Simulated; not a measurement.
# An O vacancy in spinel MgGa2O4, 55 atoms, charge +2

Aim: the barrier for an atom's jump, from a relaxed start and a climbing-image band; single points by other levels frame it (PBEsol and HSE06).

Method: density functional theory, PAW datasets, plane waves.

## (1) Starting point

55 atoms (8 Mg, 16 Ga, 31 O); a = 8.360 Å, b = 8.360 Å, c = 8.360 Å, α = 90.00°, β = 90.00°, γ = 90.00°. All atoms were shaken off their sites by about 0.02 Å along each axis; atoms next to an added one may be pushed further to make room. Defect site 1: (0.489, 0.489, 0.261).

Steps to follow: (2) PBEsol relaxation at the single k point (¼, ¼, ¼), on 1 × NVIDIA GB200 with 8 threads of Arm Neoverse-V2; (3) HSE06 single point at the single k point (¼, ¼, ¼), on 1 × NVIDIA GB200 with 8 threads of Arm Neoverse-V2; (4) PBEsol band at the single k point (¼, ¼, ¼), on 1 × NVIDIA GB200 with 8 threads of Arm Neoverse-V2; (5) HSE06 single point at the single k point (¼, ¼, ¼), on 1 × NVIDIA GB200 with 8 threads of Arm Neoverse-V2.

## (2) PBEsol relaxation in the fixed cell

File in.yaml:

```yaml
crystal:
  lattice:
    - [8.359967, 0.000000, 0.000000]
    - [0.000000, 8.359967, 0.000000]
    - [0.000000, 0.000000, 8.359967]
  atoms:
    - { symbol: Mg, position: [0.877424, 0.374228, 0.376079] }
    - { symbol: Mg, position: [0.376019, 0.873779, 0.375110] }
    - { symbol: Mg, position: [0.376107, 0.370639, 0.873925] }
    - { symbol: Mg, position: [0.123419, 0.124676, 0.127899] }
    - { symbol: Mg, position: [0.872613, 0.876474, 0.874254] }
    - { symbol: Mg, position: [0.623166, 0.622511, 0.124141] }
    - { symbol: Mg, position: [0.624946, 0.125937, 0.627611] }
    - { symbol: Mg, position: [0.127781, 0.624715, 0.623641] }
    - { symbol: Ga, position: [0.496488, 0.996076, 0.998271] }
    - { symbol: Ga, position: [0.746357, 0.248851, 0.999379] }
    - { symbol: Ga, position: [0.753521, 0.995923, 0.247472] }
    - { symbol: Ga, position: [0.999920, 0.502398, 0.997704] }
    - { symbol: Ga, position: [0.249708, 0.748285, 0.002583] }
    - { symbol: Ga, position: [0.003245, 0.997803, 0.499008] }
    - { symbol: Ga, position: [0.499962, 0.495503, 0.502458] }
    - { symbol: Ga, position: [0.247755, 0.251485, 0.501688] }
    - { symbol: Ga, position: [0.249711, 0.499155, 0.252069] }
    - { symbol: Ga, position: [0.502117, 0.248972, 0.249565] }
    - { symbol: Ga, position: [0.749724, 0.750508, 0.503489] }
    - { symbol: Ga, position: [0.251194, 0.005188, 0.752783] }
    - { symbol: Ga, position: [0.747973, 0.499022, 0.746270] }
    - { symbol: Ga, position: [0.997825, 0.749112, 0.250361] }
    - { symbol: Ga, position: [0.002633, 0.248443, 0.749246] }
    - { symbol: Ga, position: [0.502881, 0.748744, 0.752307] }
    - { symbol: O, position: [0.509005, 0.013531, 0.237963] }
    - { symbol: O, position: [0.736275, 0.238384, 0.245036] }
    - { symbol: O, position: [0.508892, 0.241103, 0.015885] }
    - { symbol: O, position: [0.738636, 0.009689, 0.007894] }
    - { symbol: O, position: [0.012350, 0.511149, 0.241515] }
    - { symbol: O, position: [0.237340, 0.740533, 0.237212] }
    - { symbol: O, position: [0.013076, 0.740171, 0.012963] }
    - { symbol: O, position: [0.243102, 0.512848, 0.013283] }
    - { symbol: O, position: [0.009890, 0.013121, 0.739858] }
    - { symbol: O, position: [0.237352, 0.243392, 0.737282] }
    - { symbol: O, position: [0.010197, 0.235977, 0.503721] }
    - { symbol: O, position: [0.236981, 0.012204, 0.511642] }
    - { symbol: O, position: [0.262224, 0.259763, 0.267825] }
    - { symbol: O, position: [0.487150, 0.263164, 0.486752] }
    - { symbol: O, position: [0.262671, 0.487889, 0.490147] }
    - { symbol: O, position: [0.508990, 0.510997, 0.739351] }
    - { symbol: O, position: [0.738965, 0.740033, 0.739873] }
    - { symbol: O, position: [0.511203, 0.739875, 0.514446] }
    - { symbol: O, position: [0.736444, 0.509809, 0.504080] }
    - { symbol: O, position: [0.757117, 0.759784, 0.264417] }
    - { symbol: O, position: [0.990433, 0.987241, 0.262231] }
    - { symbol: O, position: [0.990499, 0.760309, 0.489581] }
    - { symbol: O, position: [0.760698, 0.989975, 0.491050] }
    - { symbol: O, position: [0.757025, 0.265283, 0.760575] }
    - { symbol: O, position: [0.987014, 0.487790, 0.761262] }
    - { symbol: O, position: [0.990231, 0.259495, 0.984933] }
    - { symbol: O, position: [0.764163, 0.490219, 0.988942] }
    - { symbol: O, position: [0.259215, 0.759701, 0.768194] }
    - { symbol: O, position: [0.489499, 0.990554, 0.765100] }
    - { symbol: O, position: [0.488394, 0.761297, 0.990623] }
    - { symbol: O, position: [0.258534, 0.989343, 0.988970] }
  symmetry: { detect: false }
kpoints:
  mp_grid: { grid: [1, 1, 1], shift: [0.25, 0.25, 0.25] }
hamiltonian:
  xc: pbesol
total_charge: 2
scf:
  occupations: { method: fermi_dirac, width: 0.01 }
relax:
  f_tol: 0.03
  max_steps: 80
  escape_saddle: false
  adjacent_minimum: "off"
output:
  forces: true
  eigenvalues: true
  populations: true
  charged_corrections: { epsilon: 9.5 }
```

Command:

```
dft run in.yaml --threads 8 --pin off --max-ram 118750MiB --runs-dir r --events-out ev --progress --plain --backend cuda --devices 0, --max-vram 170GiB
```

The runs that follow: HSE06 on the final geometry; Elastic band between the two sites; HSE06 single point.

Before running it: what results should come out? Wanted: for each run, top filled to lowest empty.

The runs gave:

```
                   level         time  top filled to lowest empty (eV)
      PBEsol, relaxation  4.4 s (GPU)                             3.49
                   HSE06  9.7 s (GPU)                             5.07
HSE06, at the band's top   10 s (GPU)                             5.14
```

```
                   quantity                             value
                 relaxation  7 recorded steps, 2.13 eV gained
              largest shift                      0.59 Å (Mg6)
barrier forwards, backwards                     1.66, 1.68 eV
                       jump                       O by 2.47 Å
            band iterations                                 9
    top less start by HSE06                           1.70 eV
```

**In words.** The relaxation lowers the energy by 2.13 eV; the largest shift is 0.59 Å (Mg6). The PBEsol barrier is 1.66 eV forwards and 1.68 eV back, about 64 times kT at 300 K, without charge corrections. The cell's size and k points aren't converged for it. The top is a first-order saddle. On the same two geometries HSE06 gives 1.70 eV. At the same k points, PBEsol gives a spacing 1.58 eV smaller than the 5.07 eV of HSE06. In a defect cell this spacing can involve defect levels, so it need not be the gap.
